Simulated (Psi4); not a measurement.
# MP2/def2-QZVPPD (density fitting, core potential, density fitting for correlation, sweep point 7) run of InH3Cl− ([InClH3]-), part 2 of 2

Psi4 1.11.

### 3 The triplet at the same level

calc.inp reads:

```
memory 1600 MB

molecule mol {
  -1 3
  In    -0.002150     0.000620    -0.175700
  Cl     0.012800    -0.020350     2.163640
  H      1.620790     0.013380    -0.670930
  H     -0.818090     1.410990    -0.645940
  H     -0.813350    -1.404640    -0.671060
  symmetry c1
}

set reference uhf
set puream true
set scf_type df
set num_frozen_docc 9
set maxiter 150

E, wfn = energy('mp2/def2-QZVPPD', return_wfn=True)
```

Launch:

```bash
$ psi4 calc.inp calc.out -n 1
```

calc.out:

```text
Psi4 1.11 release

   => Loading Basis Set <=

    Name: DEF2-QZVPPD
    Role: ORBITAL
    Keyword: BASIS

    !!!  WARNING: ECP capability is in beta. Please check occupations closely.  !!!

         ---------------------------------------------------------
                                   SCF
                              UHF Reference
                        1 Threads,   1525 MiB Core
         ---------------------------------------------------------

  ==> Geometry <==

    Molecular point group: c1
    Full point group: C1

    Geometry (in Angstrom), charge = -1, multiplicity = 3:

       Center              X                  Y                   Z               Mass
    ------------   -----------------  -----------------  -----------------  -----------------
         IN          -0.003391526148     0.004678252152    -0.525400705495   114.903878776000
         CL           0.011558473852    -0.016291747848     1.813939294505    34.968852682000
         H            1.619548473852     0.017438252152    -1.020630705495     1.007825032230
         H           -0.819331526148     1.415048252152    -0.995640705495     1.007825032230
         H           -0.814591526148    -1.400581747848    -1.020760705495     1.007825032230

  Running in c1 symmetry.

  Rotational constants: A =      2.11140  B =      0.10955  C =      0.10954 [cm^-1]
  Rotational constants: A =  63298.12997  B =   3284.28575  C =   3283.84486 [MHz]
  Nuclear repulsion =  109.245162222774425

  Charge       = -1
  Multiplicity = 3
  Electrons    = 42
  Nalpha       = 22
  Nbeta        = 20

  ==> Algorithm <==

  SCF Algorithm Type is DF.
  DIIS enabled.
  MOM disabled.
  Fractional occupation disabled.
  Guess Type is SAD.
  Energy threshold   = 1.00e-08
  Density threshold  = 1.00e-08
  Integral threshold = 1.00e-12

  ==> Primary Basis <==

  Basis Set: DEF2-QZVPPD
    Blend: DEF2-QZVPPD
    Number of shells: 82
    Number of basis functions: 266
    Number of Cartesian functions: 321
    Spherical Harmonics?: true
    Max angular momentum: 4

  Core potential: DEF2-QZVPPD
    Number of shells: 4
    Number of ECP primitives: 18
    Number of ECP core electrons: 28
    Max angular momentum: 3

   => Loading Basis Set <=

    Name: (DEF2-QZVPPD AUX)
    Role: JKFIT
    Keyword: DF_BASIS_SCF

  ==> Integral Setup <==

  DFHelper Memory: AOs need 0.224 GiB; user supplied 1.118 GiB.
  SCF_SUBTYPE=INCORE selected. In-core MEM_DF algorithm will be used.
  Using in-core AOs.

  ==> MemDFJK: Density-Fitted J/K Matrices <==

    J tasked:                   Yes
    K tasked:                   Yes
    wK tasked:                   No
    Memory [MiB]:              1144
    Algorithm:                 Core
    Schwarz Cutoff:           1E-12
    Mask sparsity (%):       2.9114
    Fitting Condition:        1E-10

   => Auxiliary Basis Set <=

  Basis Set: (DEF2-QZVPPD AUX)
    Blend: DEF2-UNIVERSAL-JKFIT
    Number of shells: 102
    Number of basis functions: 400
    Number of Cartesian functions: 524
    Spherical Harmonics?: true
    Max angular momentum: 5

  Minimum eigenvalue in the overlap matrix is 8.7820575343E-05.
  Reciprocal condition number of the overlap matrix is 9.9190750466E-06.
    Using symmetric orthogonalization.

  ==> Pre-Iterations <==

  SCF Guess: Superposition of Atomic Densities via on-the-fly atomic UHF (no occupation information).

   -------------------------
    Irrep   Nso     Nmo
   -------------------------
     A        266     266
   -------------------------
    Total     266     266
   -------------------------

  ==> Iterations <==

                           Total Energy        Delta E     RMS |[F,P]|

   @DF-UHF iter SAD:  -649.20277213389465   -6.49203e+02   0.00000e+00
   @DF-UHF iter   1:  -650.12204317940143   -9.19271e-01   2.14054e-03 ADIIS/DIIS
   @DF-UHF iter   2:  -650.26968608491234   -1.47643e-01   1.55522e-03 ADIIS/DIIS
   @DF-UHF iter   3:  -650.33008398257971   -6.03979e-02   2.36787e-04 ADIIS/DIIS
   @DF-UHF iter   4:  -650.34087718049375   -1.07932e-02   1.60880e-04 ADIIS/DIIS
   @DF-UHF iter   5:  -650.35018409505062   -9.30691e-03   1.00284e-04 ADIIS/DIIS
   @DF-UHF iter   6:  -650.35571273216533   -5.52864e-03   5.62741e-05 DIIS
   @DF-UHF iter   7:  -650.35849734140402   -2.78461e-03   3.97847e-05 DIIS
   @DF-UHF iter   8:  -650.36011304613419   -1.61570e-03   2.97453e-05 DIIS
   @DF-UHF iter   9:  -650.36137995805723   -1.26691e-03   2.13726e-05 DIIS
   @DF-UHF iter  10:  -650.36229826021861   -9.18302e-04   1.17464e-05 DIIS
   @DF-UHF iter  11:  -650.36249601619215   -1.97756e-04   6.85256e-06 DIIS
   @DF-UHF iter  12:  -650.36254621210480   -5.01959e-05   4.62030e-06 DIIS
   @DF-UHF iter  13:  -650.36255526051821   -9.04841e-06   3.38080e-06 DIIS
   @DF-UHF iter  14:  -650.36256002995253   -4.76943e-06   2.10852e-06 DIIS
   @DF-UHF iter  15:  -650.36256292669964   -2.89675e-06   1.47500e-06 DIIS
   @DF-UHF iter  16:  -650.36256432726236   -1.40056e-06   8.81497e-07 DIIS
   @DF-UHF iter  17:  -650.36256495249813   -6.25236e-07   4.85476e-07 DIIS
   @DF-UHF iter  18:  -650.36256517557626   -2.23078e-07   2.96457e-07 DIIS
   @DF-UHF iter  19:  -650.36256525206647   -7.64902e-08   1.97279e-07 DIIS
   @DF-UHF iter  20:  -650.36256529805712   -4.59906e-08   1.06563e-07 DIIS
   @DF-UHF iter  21:  -650.36256531326137   -1.52043e-08   4.73198e-08 DIIS
   @DF-UHF iter  22:  -650.36256531543995   -2.17858e-09   2.05275e-08 DIIS
   @DF-UHF iter  23:  -650.36256531565505   -2.15095e-10   1.14177e-08 DIIS
   @DF-UHF iter  24:  -650.36256531572440   -6.93490e-11   5.56811e-09 DIIS
  Energy and wave function converged.

  ==> Post-Iterations <==

   @Spin Contamination Metric:   1.380381495E-02
   @S^2 Expected:                2.000000000E+00
   @S^2 Observed:                2.013803815E+00
   @S   Expected:                1.000000000E+00
   @S   Observed:                1.000000000E+00

    Orbital Energies [Eh]
    ---------------------

    Alpha Occupied:

       1A   -104.682417     2A    -10.408767     3A     -7.876135
       4A     -7.875031     5A     -7.874429     6A     -5.293308
       7A     -3.556857     8A     -3.546406     9A     -3.543913
      10A     -0.975023    11A     -0.956422    12A     -0.939556
      13A     -0.932835    14A     -0.928819    15A     -0.901162
      16A     -0.580519    17A     -0.419423    18A     -0.346737
      19A     -0.345233    20A     -0.323715    21A     -0.294134
      22A      0.018156

    Alpha Virtual:

      23A      0.123100    24A      0.137218    25A      0.144170
      26A      0.154325    27A      0.161938    28A      0.162775
      29A      0.168752    30A      0.170689    31A      0.195761
      32A      0.199720    33A      0.200748    34A      0.242601
      35A      0.256028    36A      0.272089    37A      0.282153
      38A      0.296653    39A      0.323006    40A      0.335985
      41A      0.348697    42A      0.356318    43A      0.359620
      44A      0.366925    45A      0.373968    46A      0.380622
      47A      0.397288    48A      0.408273    49A      0.416466
      50A      0.420087    51A      0.434650    52A      0.443040
      53A      0.454325    54A      0.455968    55A      0.458990
      56A      0.496117    57A      0.512283    58A      0.514274
      59A      0.548478    60A      0.582706    61A      0.589297
      62A      0.605151    63A      0.653442    64A      0.663138
      65A      0.683080    66A      0.701632    67A      0.702619
      68A      0.720860    69A      0.721499    70A      0.728630
      71A      0.736278    72A      0.750817    73A      0.761450
      74A      0.780650    75A      0.787670    76A      0.846021
      77A      0.853446    78A      0.857362    79A      0.865781
      80A      0.879765    81A      0.890877    82A      0.955265
      83A      0.978089    84A      0.992109    85A      1.026934
      86A      1.040368    87A      1.121859    88A      1.152099
      89A      1.170078    90A      1.172899    91A      1.179797
      92A      1.212714    93A      1.312252    94A      1.389085
      95A      1.409799    96A      1.492279    97A      1.513343
      98A      1.514103    99A      1.530119   100A      1.533713
     101A      1.545604   102A      1.572270   103A      1.599855
     104A      1.619251   105A      1.643303   106A      1.655327
     107A      1.665744   108A      1.677659   109A      1.692808
     110A      1.693285   111A      1.720931   112A      1.725729
     113A      1.732820   114A      1.738583   115A      1.740458
     116A      1.742391   117A      1.776880   118A      1.793896
     119A      1.832892   120A      1.872934   121A      1.884678
     122A      1.892244   123A      1.910072   124A      1.917060
     125A      1.934608   126A      1.943182   127A      1.963918
     128A      2.030328   129A      2.055344   130A      2.056525
     131A      2.197225   132A      2.207706   133A      2.214345
     134A      2.303446   135A      2.417578   136A      2.421749
     137A      2.459594   138A      2.473511   139A      2.484121
     140A      2.504622   141A      2.636267   142A      2.640354
     143A      2.659809   144A      2.788169   145A      2.811622
     146A      2.848821   147A      2.897706   148A      2.950168
     149A      2.961827   150A      2.989408   151A      3.000043
     152A      3.012570   153A      3.056652   154A      3.067786
     155A      3.087506   156A      3.126135   157A      3.146324
     158A      3.164130   159A      3.175860   160A      3.187633
     161A      3.510042   162A      3.527716   163A      3.614817
     164A      3.631396   165A      3.663196   166A      3.697178
     167A      3.830281   168A      3.874977   169A      3.906799
     170A      3.909934   171A      3.984285   172A      3.998125
     173A      3.999392   174A      4.006978   175A      4.103449
     176A      4.103495   177A      4.114962   178A      4.121100
     179A      4.164419   180A      4.183983   181A      4.184571
     182A      4.354070   183A      4.360919   184A      4.479198
     185A      4.522659   186A      4.592725   187A      4.604980
     188A      4.605803   189A      4.613093   190A      4.617141
     191A      4.866752   192A      4.962642   193A      4.970024
     194A      5.525954   195A      6.011360   196A      6.080828
     197A      6.113324   198A      6.123902   199A      6.212463
     200A      6.232452   201A      6.265413   202A      6.266678
     203A      6.289021   204A      6.295679   205A      6.352291
     206A      6.369450   207A      6.381804   208A      6.392244
     209A      6.436047   210A      6.473340   211A      6.515362
     212A      6.547746   213A      6.560187   214A      6.584090
     215A      6.679619   216A      6.717120   217A      6.734206
     218A      6.809402   219A      8.093516   220A      8.118497
     221A      8.211523   222A      8.264961   223A      8.298814
     224A      8.322644   225A      8.334557   226A      8.367836
     227A      8.461896   228A      8.466228   229A      8.526947
     230A      8.529605   231A      8.563473   232A      8.631087
     233A      8.766767   234A      8.789913   235A      8.914603
     236A      8.937149   237A      8.956782   238A      8.957750
     239A      8.995675   240A      9.121503   241A      9.154136
     242A      9.210724   243A      9.234362   244A      9.404793
     245A      9.420295   246A      9.518272   247A      9.566586
     248A      9.589053   249A      9.623525   250A     10.042835
     251A     11.549052   252A     11.549562   253A     11.610247
     254A     11.612513   255A     11.747984   256A     13.971324
     257A     29.952008   258A     39.369432   259A     39.391479
     260A     39.397435   261A     43.448991   262A     43.450026
     263A     43.504198   264A     78.790440   265A    100.371219
     266A    530.593475

    Beta Occupied:

       1A   -104.681715     2A    -10.408088     3A     -7.874829
       4A     -7.874096     5A     -7.873067     6A     -5.289637
       7A     -3.546871     8A     -3.545250     9A     -3.542786
      10A     -0.969456    11A     -0.936279    12A     -0.935848
      13A     -0.929583    14A     -0.928440    15A     -0.896006
      16A     -0.459059    17A     -0.340948    18A     -0.328862
      19A     -0.324201    20A     -0.272865

    Beta Virtual:

      21A      0.018178    22A      0.120397    23A      0.136781
      24A      0.156779    25A      0.158352    26A      0.170740
      27A      0.172101    28A      0.172836    29A      0.182477
      30A      0.184081    31A      0.205134    32A      0.205442
      33A      0.207130    34A      0.255019    35A      0.264350
      36A      0.295934    37A      0.303477    38A      0.307848
      39A      0.332889    40A      0.349478    41A      0.351448
      42A      0.367007    43A      0.368768    44A      0.380257
      45A      0.384350    46A      0.384412    47A      0.404176
      48A      0.411332    49A      0.421353    50A      0.422713
      51A      0.447020    52A      0.447564    53A      0.459978
      54A      0.460605    55A      0.467650    56A      0.506764
      57A      0.515094    58A      0.517607    59A      0.573540
      60A      0.596624    61A      0.599183    62A      0.608994
      63A      0.661511    64A      0.664514    65A      0.686132
      66A      0.716131    67A      0.716235    68A      0.723172
      69A      0.725579    70A      0.738847    71A      0.740692
      72A      0.763448    73A      0.778745    74A      0.785754
      75A      0.787923    76A      0.850139    77A      0.862463
      78A      0.862839    79A      0.869967    80A      0.898625
      81A      0.902357    82A      0.967529    83A      0.989375
      84A      0.995613    85A      1.031144    86A      1.052640
      87A      1.144417    88A      1.162488    89A      1.178999
      90A      1.182560    91A      1.193968    92A      1.222354
      93A      1.322498    94A      1.403739    95A      1.413884
      96A      1.509400    97A      1.519219    98A      1.523910
      99A      1.531738   100A      1.537204   101A      1.546966
     102A      1.592452   103A      1.602528   104A      1.625966
     105A      1.651230   106A      1.658542   107A      1.671608
     108A      1.690140   109A      1.696843   110A      1.697375
     111A      1.722408   112A      1.731463   113A      1.734094
     114A      1.741911   115A      1.744677   116A      1.745055
     117A      1.784238   118A      1.797323   119A      1.837181
     120A      1.878185   121A      1.893734   122A      1.897901
     123A      1.918928   124A      1.924122   125A      1.935589
     126A      1.954490   127A      1.965733   128A      2.033190
     129A      2.058080   130A      2.060297   131A      2.213863
     132A      2.215570   133A      2.222275   134A      2.306816
     135A      2.435644   136A      2.440921   137A      2.468330
     138A      2.480485   139A      2.491869   140A      2.509324
     141A      2.643994   142A      2.650394   143A      2.664401
     144A      2.818774   145A      2.839297   146A      2.862841
     147A      2.902976   148A      2.966044   149A      2.971082
     150A      3.000395   151A      3.010548   152A      3.028405
     153A      3.071841   154A      3.078528   155A      3.110398
     156A      3.134083   157A      3.153215   158A      3.170794
     159A      3.179810   160A      3.192586   161A      3.518112
     162A      3.529881   163A      3.617045   164A      3.640285
     165A      3.664858   166A      3.704797   167A      3.841593
     168A      3.877004   169A      3.908119   170A      3.911151
     171A      3.990312   172A      4.001158   173A      4.002261
     174A      4.008142   175A      4.104382   176A      4.104402
     177A      4.115929   178A      4.122098   179A      4.165532
     180A      4.184919   181A      4.185258   182A      4.355780
     183A      4.361332   184A      4.480777   185A      4.524331
     186A      4.595726   187A      4.606446   188A      4.607021
     189A      4.615810   190A      4.617638   191A      4.871334
     192A      4.964941   193A      4.970402   194A      5.527087
     195A      6.043599   196A      6.082397   197A      6.115226
     198A      6.127268   199A      6.217234   200A      6.233570
     201A      6.266076   202A      6.267500   203A      6.290967
     204A      6.298747   205A      6.359522   206A      6.370869
     207A      6.387051   208A      6.393417   209A      6.440497
     210A      6.479522   211A      6.522442   212A      6.549775
     213A      6.561098   214A      6.585389   215A      6.683410
     216A      6.719419   217A      6.740302   218A      6.812948
     219A      8.125270   220A      8.151619   221A      8.231000
     222A      8.271335   223A      8.315449   224A      8.330477
     225A      8.356583   226A      8.384762   227A      8.466462
     228A      8.483463   229A      8.533217   230A      8.539564
     231A      8.573834   232A      8.636918   233A      8.797821
     234A      8.816979   235A      8.919268   236A      8.943280
     237A      8.961487   238A      8.964048   239A      8.999512
     240A      9.138842   241A      9.158191   242A      9.212602
     243A      9.237957   244A      9.408077   245A      9.421151
     246A      9.527378   247A      9.568839   248A      9.591073
     249A      9.626850   250A     10.046096   251A     11.549704
     252A     11.550089   253A     11.611020   254A     11.612630
     255A     11.748437   256A     13.971959   257A     29.952506
     258A     39.369601   259A     39.393337   260A     39.397361
     261A     43.450252   262A     43.450619   263A     43.504744
     264A     78.790672   265A    100.371579   266A    530.593623

    Final Occupation by Irrep:
              A
    DOCC [    20 ]
    SOCC [     2 ]
    NA   [    22 ]
    NB   [    20 ]

  @DF-UHF Final Energy:  -650.36256531572440

   => Energetics <=

    Nuclear Repulsion Energy =            109.2451622227744252
    One-Electron Energy =               -1194.6748865639012820
    Two-Electron Energy =                 435.0671590254023613
    Total Energy =                       -650.3625653157243960

  UHF NO Occupations:
  HONO-2 :   20  A 1.9946678
  HONO-1 :   21  A 1.0000000
  HONO-0 :   22  A 1.0000000
  LUNO+0 :   23  A 0.0053322
  LUNO+1 :   24  A 0.0011174
  LUNO+2 :   25  A 0.0003142
  LUNO+3 :   26  A 0.0000691

Computation Completed

Properties will be evaluated at   0.000000,   0.000000,   0.000000 [a0]

Properties computed using the SCF density matrix

 Multipole Moments:

 ------------------------------------------------------------------------------------
     Multipole            Electronic (a.u.)      Nuclear  (a.u.)        Total (a.u.)
 ------------------------------------------------------------------------------------

 L = 1.  Multiply by 2.5417464519 to convert [e a0] to [Debye]
 Dipole X            :          0.8942213            0.2095658            1.1037870
 Dipole Y            :         -1.6151354           -0.2774338           -1.8925692
 Dipole Z            :        -29.1189033           31.6841329            2.5652296
 Magnitude           :                                                    3.3735096

 ------------------------------------------------------------------------------------

	total time  =          9 seconds =       0.15 minutes

  //>>>>>>>>>>>>>>>>>>>>>>>>>>>>>>>>>>>//
  //               DFMP2               //
  //<<<<<<<<<<<<<<<<<<<<<<<<<<<<<<<<<<<//

   => Loading Basis Set <=

    Name: (DEF2-QZVPPD AUX)
    Role: RIFIT
    Keyword: DF_BASIS_MP2

	 --------------------------------------------------------
	                          DF-MP2
	      2nd-Order Density-Fitted Moller-Plesset Theory
	              UMP2 Wavefunction,   1 Threads

	 --------------------------------------------------------

	 --------------------------------------------------------
	                 NBF =   266, NAUX =   670
	 --------------------------------------------------------
	   CLASS    FOCC     OCC    AOCC    AVIR     VIR    FVIR
	   ALPHA       9      22      13     244     244       0
	    BETA       9      20      11     246     246       0
	 --------------------------------------------------------

	-----------------------------------------------------------
	 ==================> DF-MP2 Energies <====================
	-----------------------------------------------------------
	 Reference Energy          =    -650.3625653157243960 [Eh]
	 Singles Energy            =      -0.0000000000000000 [Eh]
	 Same-Spin Energy          =      -0.2233343754796294 [Eh]
	 Opposite-Spin Energy      =      -0.4865102713580713 [Eh]
	 Correlation Energy        =      -0.7098446468377008 [Eh]
	 Total Energy              =    -651.0724099625621193 [Eh]
	-----------------------------------------------------------
	 ================> DF-SCS-MP2 Energies <==================
	-----------------------------------------------------------
	 SCS Same-Spin Scale       =       0.3333333333333333 [-]
	 SCS Opposite-Spin Scale   =       1.2000000000000000 [-]
	 SCS Same-Spin Energy      =      -0.0744447918265431 [Eh]
	 SCS Opposite-Spin Energy  =      -0.5838123256296855 [Eh]
	 SCS Correlation Energy    =      -0.6582571174562287 [Eh]
	 SCS Total Energy          =    -651.0208224331805695 [Eh]
	-----------------------------------------------------------

	total time  =          2 seconds =       0.03 minutes

    Psi4 run time: 0:00:11.00
```

Run time: 12 s. Hardware: 1 thread of Intel Xeon Platinum 8375C at 2.90GHz (Ice Lake), shared host; peak memory 0.63 GiB.

### 4 What came out

The summary covers parts 1 to 2.

At MP2/def2-QZVPPD (density fitting, core potential, density fitting for correlation, sweep point 7), 9 core orbitals frozen:

| quantity | value |
| --- | --- |
| singlet: total energy | -651.27630 Eh |
| singlet: HOMO energy (Hartree–Fock orbitals) | -5.48 eV |
| singlet: LUMO energy (Hartree–Fock orbitals) | 3.77 eV |
| singlet: HOMO–LUMO gap (to an unbound level, set by the basis) | 9.25 eV |
| singlet: correlation energy (9 core orbitals frozen) | -733.6 mEh |
| triplet: total energy | -651.07241 Eh |
| triplet: HOMO energy (Hartree–Fock orbitals) (highest over α and β) | 0.49 eV |
| triplet: LUMO energy (Hartree–Fock orbitals) (lowest over α and β) | 0.49 eV |
| triplet: correlation energy (9 core orbitals frozen) | -709.8 mEh |
| triplet: ⟨S²⟩ of the reference determinant | 2.014 |
| vertical energy of the triplet above the singlet | 5.548 eV |

What this shows: At this shape the triplet lies 5.55 eV (128 kcal/mol) above the singlet. For an anion a state so high probably lies above electron detachment. The HOMO (triplet) lies at positive energy, 0.49 eV: the electron is unbound at this level or held by a compact basis; values depend on the basis.
